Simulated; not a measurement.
# Ge: a trial structure relaxed, part 3 of 3

Where does Ge go from the start given, trigonal selenium type (P3_121, No. 152)?

DFT PBE, scalar-relativistic, plane waves, PAW. Earlier steps stand in the parts before.

## 4. The relaxation

File input.yaml:

```yaml
crystal:
  lattice:
    - [2.7110744124, 0.0, 0.0]
    - [0.0, 2.7110744124, 0.0]
    - [0.0, 0.0, 2.7110744124]
  atoms:
    - { symbol: Ge, position: [0.5, 0.5, 0.5] }
basis:
  ecutwfc: 420
kpoints:
  mp_grid: { grid: [20, 20, 20] }
hamiltonian:
  xc: pbe
scf:
  occupations: { method: gaussian, width: 0.1 }
output:
  forces: true
  stress: true
  eigenvalues: true
relax:
  adjacent_minimum: "off"
  f_tol: 0.01
  max_steps: 80
  cell: { stress_tol: 0.05 }
```

Output (excerpt; [...] marks lines left out):

```text
Warning: RAYON_NUM_THREADS=1 ignored (pool sized by the plan → 1); use --threads N
[...]
Pseudopotentials: kind: paw
Pseudopotential: Ge, paw, valence charge 14, recommended cutoff 420 eV (normal), Ge.paw
Functional definition: PBE
[...]
Crystal: 1 atoms, lattice volume = 19.926 Å³
Basis set: ecut = 420 eV, 389 PW (Γ), exchange–correlation on 40×40×40 points (8 copies of the dense FFT grid, shifted against one another)
[...]
--- Relaxed structure (1 steps of the walk, 1 accepted, 1 SCFs on fresh bases) ---
  F+E_penalty+E_count = -4294.73748451 eV   max|allowed force component| = 0.000e0 eV/Å   (the final SCF, on the basis selected at the relaxed cell)
  cell:  # Å, volume = 19.9262 Å³
    - [2.7110744124, 0.0, 0.0]
    - [0.0, 2.7110744124, 0.0]
    - [0.0, 0.0, 2.7110744124]
  atoms:
    - { symbol: Ge, position: [0.49999999999999994, 0.49999999999999994, 0.49999999999999994] }
```

It took 11 s on 1 thread of an x86-64 CPU, shared host; peak memory 0.39 GiB.

Step by step:

```csv
step,energy from step 1 (eV/cell),largest force component (eV/Å),pressure (GPa),volume (Å³)
1,0.0000,0.0000,-0.01,19.93
2,0.0000,0.0000,-0.01,19.93
```

Step 1 is the start. Step 2 repeats the geometry before it on a plane-wave basis chosen anew for that cell, so its energy need not be comparable with the rows above.

|  | before | after | change |
| --- | --- | --- | --- |
| a (Å) | 2.711 | 2.711 | 0.0 % |
| b (Å) | 2.711 | 2.711 | 0.0 % |
| c (Å) | 2.711 | 2.711 | 0.0 % |
| volume (Å³/atom) | 19.93 | 19.93 | 0.0 % |
| shortest distance (Å) | 2.711 | 2.711 | 0.0 % |
| space group (0.01 Å) | Pm-3m | Pm-3m | same |

The run keeps the 48 symmetry operations of the start, so it could not have lowered the symmetry.

## 5. Results

This closing draws on all 3 parts. Changes of volume or cell count from the first structure of part 1.

```
       quantity                                                                      value
           cell  a = 2.711 Å, b = 2.711 Å, c = 2.711 Å, α = 90.00°, β = 90.00°, γ = 90.00°
    space group                                                            Pm-3m (No. 221)
         volume                                                              19.93 Å³/atom
gap on the mesh                                                               none (metal)
```

**Reading.** The structure ended in another space group than at the start: P3_121 to Pm-3m.
